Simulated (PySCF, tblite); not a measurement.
# C₄H₁₁GeNSi₂: geometry, infrared bands and NMR shifts

Aim: predict the infrared bands and NMR shifts of C₄H₁₁GeNSi₂ (`C=N[C]1=C(C)[SiH2][SiH2][GeH2]1`).

Computed with tblite 0.8.0 and PySCF 2.14.0, with density-fitted response routines of our own, on a single molecule in the gas phase. Atoms count from 0, in the outputs and in this text.

## 1. The starting structure

19 atoms, charge 0, multiplicity 1; geometry from: force field or distance geometry start.

Bonds of the start (Å): C0–N1 1.29, N1–C2 1.48, C2–C3 1.28, C3–C4 1.54, C3–Si5 1.82, Si5–Si6 2.25, Si6–Ge7 2.35, Ge7–C2 1.88, C0–H8 1.09, C0–H9 1.07, C4–H10 1.10, C4–H11 1.10, C4–H12 1.08, Si5–H13 1.49, Si5–H14 1.47, Si6–H15 1.46, Si6–H16 1.44, Ge7–H17 1.54, Ge7–H18 1.54.

## 2. Geometry optimisation with GFN2-xTB

Job settings and geometry (Å):

```
{"job": {"kind": "relax", "xc": "GFN2-xTB", "basis": "xTB"}, "charge": 0, "multiplicity": 1}
C      2.884200     0.702300    -0.234200
N      1.746900     0.859400    -0.814700
C      0.577600     0.083200    -0.347100
C     -0.399700     0.712200     0.195900
C     -0.293900     2.239100     0.385600
Si    -1.886400    -0.148400     0.798600
Si    -1.811900    -1.994600    -0.477200
Ge     0.525400    -1.777100    -0.609200
H      3.000000     0.009000     0.601200
H      3.747100     1.254900    -0.545400
H      0.425900     2.348200     1.207300
H     -1.308200     2.601700     0.602200
H      0.118400     2.711200    -0.495400
H     -3.118300     0.625100     0.496800
H     -1.830500    -0.470000     2.236000
H     -2.212200    -3.187200     0.269100
H     -2.413000    -1.822100    -1.773400
H      1.193100    -2.599500     0.508900
H      1.045700    -2.138300    -2.012400
```

Launch:

```
> OMP_NUM_THREADS=1 python probes_run.py task.json out
```

This one command runs all jobs of the session in turn.

Output:

```text
step      E/eV     max force
  0    -608.77954    5.253
  1    -609.17282    2.609
  2    -609.30091    1.031
  3    -609.34387    0.950
  4    -609.39103    0.765
  5    -609.48721    0.568
  6    -609.52678    0.553
  7    -609.57638    0.551
  8    -609.60395    0.458
  9    -609.62465    0.265
 10    -609.63485    0.204
 11    -609.64188    0.180
 12    -609.64632    0.158
 13    -609.64996    0.175
 14    -609.65357    0.174
 15    -609.65743    0.174
 16    -609.66132    0.174
 17    -609.66488    0.144
 18    -609.66784    0.137
 19    -609.67029    0.110
 20    -609.67273    0.130
 21    -609.67550    0.119
 22    -609.67832    0.134
 23    -609.68089    0.135
 24    -609.68323    0.114
 25    -609.68545    0.113
 26    -609.68784    0.126
 27    -609.69067    0.137
 28    -609.69359    0.109
 29    -609.69600    0.110
 30    -609.69797    0.105
 31    -609.69980    0.107
 32    -609.70137    0.106
 33    -609.70275    0.102
 34    -609.70401    0.079
 35    -609.70515    0.076
 36    -609.70618    0.066
 37    -609.70714    0.109
 38    -609.70823    0.125
 39    -609.70949    0.098
 40    -609.71093    0.080
 41    -609.71194    0.093
 42    -609.71312    0.091
 43    -609.71431    0.093
 44    -609.71577    0.092
 45    -609.71742    0.100
 46    -609.71923    0.110
 47    -609.72100    0.120
 48    -609.72275    0.132
 49    -609.72451    0.134
 50    -609.72631    0.131
 51    -609.72794    0.110
 52    -609.72964    0.097
 53    -609.73137    0.084
 54    -609.73265    0.090
 55    -609.73382    0.077
 56    -609.73466    0.067
 57    -609.73532    0.064
 58    -609.73595    0.055
 59    -609.73656    0.060
 60    -609.73714    0.059
 61    -609.73773    0.063
 62    -609.73843    0.073
 63    -609.73929    0.106
 64    -609.74024    0.076
 65    -609.74108    0.071
 66    -609.74182    0.061
 67    -609.74245    0.062
 68    -609.74303    0.058
 69    -609.74348    0.062
 70    -609.74393    0.068
 71    -609.74444    0.064
 72    -609.74503    0.058
 73    -609.74560    0.046
 74    -609.74608    0.055
 75    -609.74647    0.048
 76    -609.74678    0.044
 77    -609.74702    0.054
 78    -609.74724    0.035
 79    -609.74749    0.045
 80    -609.74786    0.051
 81    -609.74832    0.051
 82    -609.74890    0.068
 83    -609.74962    0.078
 84    -609.75049    0.079
 85    -609.75133    0.066
 86    -609.75197    0.090
 87    -609.75253    0.064
 88    -609.75308    0.058
 89    -609.75373    0.055
 90    -609.75423    0.065
 91    -609.75526    0.073
 92    -609.75618    0.071
 93    -609.75714    0.071
 94    -609.75795    0.059
 95    -609.75853    0.059
 96    -609.75891    0.054
 97    -609.75917    0.048
 98    -609.75937    0.045
 99    -609.75960    0.041
100    -609.76001    0.043
101    -609.76031    0.052
102    -609.76090    0.055
103    -609.76142    0.058
104    -609.76194    0.045
105    -609.76243    0.051
106    -609.76294    0.052
107    -609.76344    0.051
108    -609.76390    0.055
109    -609.76401    0.093
110    -609.76454    0.050
111    -609.76480    0.033
112    -609.76513    0.029
113    -609.76540    0.043
114    -609.76567    0.044
115    -609.76589    0.030
116    -609.76612    0.046
117    -609.76636    0.030
118    -609.76663    0.046
119    -609.76684    0.034
120    -609.76696    0.020
121    -609.76703    0.018
122    -609.76715    0.019
123    -609.76723    0.020
124    -609.76732    0.017
125    -609.76738    0.016
126    -609.76742    0.012
127    -609.76745    0.013
128    -609.76747    0.013
129    -609.76750    0.011
130    -609.76753    0.011
131    -609.76756    0.013
132    -609.76759    0.014
133    -609.76762    0.014
134    -609.76766    0.014
135    -609.76769    0.014
136    -609.76772    0.013
137    -609.76774    0.013
138    -609.76777    0.015
139    -609.76781    0.013
140    -609.76785    0.013
141    -609.76789    0.016
142    -609.76793    0.017
143    -609.76797    0.015
144    -609.76801    0.013
145    -609.76805    0.012
146    -609.76808    0.009
```

Step by step: (not every step is listed)

```
step  energy from step 0 (eV)  largest force (eV/Å)
   0                   0.0000                5.2530
   1                  -0.3933                2.6086
   2                  -0.5214                1.0309
   3                  -0.5643                0.9503
   4                  -0.6115                0.7648
   5                  -0.7077                0.5684
   6                  -0.7472                0.5533
   7                  -0.7968                0.5511
   8                  -0.8244                0.4577
  21                  -0.8960                0.1186
  34                  -0.9245                0.0787
  47                  -0.9415                0.1205
  60                  -0.9576                0.0590
  73                  -0.9661                0.0461
  86                  -0.9724                0.0899
  99                  -0.9801                0.0405
 112                  -0.9856                0.0292
 125                  -0.9878                0.0161
 138                  -0.9882                0.0147
 141                  -0.9883                0.0162
 142                  -0.9884                0.0169
 143                  -0.9884                0.0145
 144                  -0.9885                0.0126
 145                  -0.9885                0.0115
 146                  -0.9885                0.0087
```

Close pairs (by a distance rule), those that changed most:

```
   bond  before (Å)  after (Å)  change (Å)
  N1–C2       1.479      1.360      -0.120
 C2–Ge7       1.879      1.988      +0.109
Si5–Si6       2.245      2.320      +0.074
 C3–Si5       1.820      1.885      +0.064
  C2–C3       1.283      1.346      +0.063
  C3–C4       1.542      1.505      -0.037
  C0–N1       1.287      1.256      -0.031
Ge7–H18       1.540      1.512      -0.027
```

The final coordinates are the input of the step that follows.

## 3. Harmonic vibrations with GFN2-xTB

Job settings and geometry (Å):

```
{"job": {"kind": "ir", "xc": "GFN2-xTB", "basis": "xTB"}, "charge": 0, "multiplicity": 1}
C      2.845903     0.734526    -0.109297
N      1.824220     0.489610    -0.797135
C      0.627609     0.011942    -0.363099
C     -0.345523     0.731676     0.224582
C     -0.154059     2.181803     0.579784
Si    -2.025480    -0.021061     0.628172
Si    -1.822107    -2.173437    -0.212689
Ge     0.370297    -1.853160    -1.001227
H      2.902989     0.612406     0.974809
H      3.738079     1.074476    -0.616749
H     -0.229632     2.318140     1.659177
H     -0.931956     2.789177     0.117421
H      0.814894     2.553187     0.249321
H     -3.102957     0.782966     0.025796
H     -2.232931     0.052372     2.085903
H     -1.857845    -3.277721     0.750518
H     -2.714708    -2.569706    -1.304418
H      1.552740    -2.617247    -0.428786
H      0.730662    -1.810698    -2.469544
```

Output:

```text
mode    cm-1     km/mol
  1      44.6      0.34
  2      78.7      3.13
  3      89.0      1.11
  4     102.5      1.04
  5     161.6      2.36
  6     191.7      0.90
  7     239.0      1.91
  8     268.0     19.08
  9     275.3     16.32
 10     298.2      3.26
 11     318.0     11.71
 12     341.7     18.33
 13     356.5     15.06
 14     426.4     11.00
 15     437.7     12.25
 16     458.3     18.97
 17     502.3     60.84
 18     516.7    212.99
 19     539.4     64.91
 20     554.2     25.27
 21     623.2     53.04
 22     635.6     81.72
 23     648.0    102.64
 24     675.7    457.05
 25     791.2    190.36
 26     815.4    239.19
 27     828.1     46.89
 28     877.2    216.99
 29     935.2     18.90
 30    1006.6     37.76
 31    1025.1      2.02
 32    1084.1     26.62
 33    1144.3     69.92
 34    1159.0      2.06
 35    1404.3      2.37
 36    1428.4     12.96
 37    1488.2      4.18
 38    1493.7      1.02
 39    1589.6     44.03
 40    1715.2     19.96
 41    1836.8    452.35
 42    1918.4    487.25
 43    2142.5    304.21
 44    2159.1    221.01
 45    2214.0    372.80
 46    2222.1    361.68
 47    2903.7     81.08
 48    2982.0     34.07
 49    2999.2     30.65
 50    3016.1     27.24
 51    3053.5     32.32
```

Hardware: 1 thread of Arm Neoverse N1, shared host.

Which atoms move in the most intense modes:

```
cm⁻¹  km/mol                                   atoms
 676   457.1            H14 30 %, H13 27 %, Si5 16 %
 815   239.2  H14 25 %, H13 24 %, H15 18 %, H16 18 %
1837   452.4                      H17 79 %, H18 20 %
1918   487.2                      H18 79 %, H17 20 %
2142   304.2                      H14 65 %, H13 29 %
2159   221.0                      H13 67 %, H14 31 %
2214   372.8                                H15 95 %
2222   361.7                                H16 96 %
```

## 4. Nuclear shieldings: PBE0/pcSseg-1

The job, as its differences from that of step 3:

```diff
@@ -1,2 +1,2 @@
-{"job": {"kind": "ir", "xc": "GFN2-xTB", "basis": "xTB"}, "charge": 0, "multiplicity": 1}
+{"job": {"kind": "nmr", "xc": "PBE0", "basis": "pcSseg-1"}, "charge": 0, "multiplicity": 1}
 C      2.845903     0.734526    -0.109297
```

Method: GIAO PBE0/pcSseg-1 NMR shielding, non-relativistic, gas phase.

Output:

```text
coarse grid: 73272 points
cycle   1  E = -2868.6393832154  dE =  2.045e-01  |g| = 8.986e-01  |ddm| = 4.197e+00
cycle   2  E = -2868.5833851530  dE =  5.600e-02  |g| = 9.694e-01  |ddm| = 1.180e+00
cycle   3  E = -2868.7038234556  dE = -1.204e-01  |g| = 1.842e-01  |ddm| = 8.813e-01
cycle   4  E = -2868.7113266839  dE = -7.503e-03  |g| = 7.300e-02  |ddm| = 2.251e-01
cycle   5  E = -2868.7123392478  dE = -1.013e-03  |g| = 1.657e-02  |ddm| = 6.802e-02
cycle   6  E = -2868.7123944831  dE = -5.524e-05  |g| = 8.025e-03  |ddm| = 2.316e-02
cycle   7  E = -2868.7124096488  dE = -1.517e-05  |g| = 1.412e-03  |ddm| = 8.256e-03
cycle   8  E = -2868.7124102156  dE = -5.668e-07  |g| = 2.842e-04  |ddm| = 2.147e-03
final grid: 151808 points
cycle   9  E = -2868.7124553616  dE = -4.077e-08  |g| = 3.358e-04  |ddm| = 2.352e-03
cycle  10  E = -2868.7124553113  dE =  5.029e-08  |g| = 5.477e-04  |ddm| = 1.017e-03
cycle  11  E = -2868.7124553913  dE = -8.004e-08  |g| = 1.078e-04  |ddm| = 6.398e-04
cycle  12  E = -2868.7124553941  dE = -2.762e-09  |g| = 1.397e-05  |ddm| = 9.502e-05
cycle  13  E = -2868.7124553941  dE = -3.092e-11  |g| = 4.899e-06  |ddm| = 1.641e-05
converged SCF energy = -2868.7124553941

GIAO shielding tensors (ppm)
atom      isotropic    diamagn.    paramagn.     s11        s22        s33       span
  0 C       39.672     255.426    -215.754    -41.666     28.146    132.536    174.202
  1 N     -160.022     333.360    -493.383   -478.141   -171.150    169.225    647.366
  2 C       15.978     260.774    -244.796    -64.068     11.771    100.231    164.299
  3 C       72.635     260.867    -188.232      5.320     44.353    168.233    162.913
  4 C      168.666     246.665     -77.999    146.544    172.244    187.210     40.666
  5 Si     401.771     881.809    -480.038    322.132    403.858    479.323    157.191
  6 Si     483.012     881.334    -398.322    459.626    490.794    498.617     38.991
  7 Ge    1503.496    2757.821   -1254.325   1310.343   1494.533   1705.611    395.268
  8 H       24.583      32.544      -7.961     21.344     24.425     27.979      6.634
  9 H       24.511      29.131      -4.620     22.995     23.984     26.554      3.559
 10 H       30.092      29.690       0.402     25.765     27.826     36.684     10.919
 11 H       30.005      29.221       0.784     25.236     28.342     36.438     11.201
 12 H       29.380      31.498      -2.118     23.838     30.320     33.980     10.142
 13 H       26.968      29.214      -2.246     23.215     25.049     32.641      9.426
 14 H       26.956      29.335      -2.379     23.304     25.031     32.533      9.229
 15 H       28.364      28.988      -0.624     24.477     25.167     35.447     10.970
 16 H       28.396      28.844      -0.448     24.455     25.227     35.507     11.052
 17 H       27.517      30.265      -2.748     20.918     22.712     38.920     18.002
 18 H       26.905      29.699      -2.794     20.565     21.862     38.287     17.722
```

Run time: 1.7 min. Hardware: 1 thread of Arm Neoverse N1, shared host; peak memory 0.97 GiB.

The references, computed at this level on geometries of the same kind, shield at (ppm): 1H TMS 31.72, 13C TMS 186.9, 29Si TMS 349.2, 15N NH3 267.7, 73Ge GeMe4 1331. Their shielding less the atom's gives the shift. The references are single molecules in the gas phase, so shifts against H2O, NH3, PH3, H3PO4 or CFCl3 are not on the usual liquid scales and can be off by tens of ppm. Atoms listed in one row are averaged.

```
        atoms                                                    environment  σ (ppm)  δ (ppm)
           C2                                fully substituted alkene carbon     16.0    170.9
           C0                                                     C=N carbon     39.7    147.3
           C3                                fully substituted alkene carbon     72.6    114.3
           C4                                          allylic methyl carbon    168.7     18.3
           H9                                       hydrogen on a C=N carbon    24.51     7.21
           H8                                       hydrogen on a C=N carbon    24.58     7.13
     H13, H14    hydrogen on a silicon bonded to C, Si, in a 5-membered ring    26.96     4.75
     H17, H18  hydrogen on a germanium bonded to C, Si, in a 5-membered ring    27.21     4.51
     H15, H16   hydrogen on a silicon bonded to Ge, Si, in a 5-membered ring    28.38     3.34
H10, H11, H12                           hydrogen on an allylic methyl carbon    29.83     1.89
           N1                                                 imine nitrogen   -160.0    427.8
          Si5             silicon bonded to C, Si, 2 H, in a 5-membered ring    401.8    -52.6
          Si6            silicon bonded to Ge, Si, 2 H, in a 5-membered ring    483.0   -133.9
          Ge7           germanium bonded to C, Si, 2 H, in a 5-membered ring     1503     -173
```

Charges from the same density, by scheme (e):

```
atoms  Mulliken    IAO  Hirshfeld  ESP fit
   C0      0.01  -0.13       0.01     0.07
   N1     -0.39  -0.20      -0.11    -0.31
   C2     -0.12  -0.11      -0.04    -0.07
   C3     -0.53  -0.30      -0.11     0.04
   C4     -0.17  -0.42      -0.13    -0.32
  Si5      0.45   0.46       0.23     0.16
  Si6      0.13   0.15       0.15     0.13
  Ge7      0.17   0.35       0.22     0.06
```

Mayer bond orders: C0–N1 1.91, N1–C2 1.06, C2–C3 1.71, C3–C4 1.07, C3–Si5 0.90, Si5–Si6 0.88, Si6–Ge7 0.89, Ge7–C2 0.78.

Ring of atoms C2, C3, Si5, Si6, Ge7: NICS(0) -3.3, NICS(1) -3.2, NICS(1)zz 1.0 ppm (means of both faces).

## 5. Summary of results

| quantity | value |
| --- | --- |
| strongest single infrared mode (GFN2-xTB) | 1918 cm⁻¹, 487 km/mol |
| zero-point energy (GFN2-xTB) | 78.6 kcal/mol |
| 13C shifts against TMS (PBE0/pcSseg-1) | 170.9, 147.3, 114.3, 18.3 ppm |
| 1H shifts against TMS (PBE0/pcSseg-1, means over atoms taken as alike) | 7.21, 7.13, 4.75, 4.51, 3.34, 1.89 ppm |
| 15N shifts against NH3 (PBE0/pcSseg-1) | 427.8 ppm |
| 29Si shifts against TMS (PBE0/pcSseg-1) | -52.6, -133.9 ppm |
| 73Ge shifts against GeMe4 (PBE0/pcSseg-1) | -173 ppm |

What this shows: Relaxing lowered the energy by 0.989 eV in 146 steps; the close pair that moved most is N1–C2, from 1.479 to 1.360 Å. No mode is imaginary among the 51: a minimum at this level. The strongest single mode, at 1918 cm⁻¹, moves mainly H18. Unscaled tight-binding wavenumbers are off by several per cent, some by more. Its intensities can rank the bands wrongly. At PBE0/pcSseg-1: The widest tensor belongs to N1: span 647 ppm, with a paramagnetic part of -493 ppm. Spin-orbit coupling is left out, which matters for shieldings and couplings at and beside the heavy atoms.
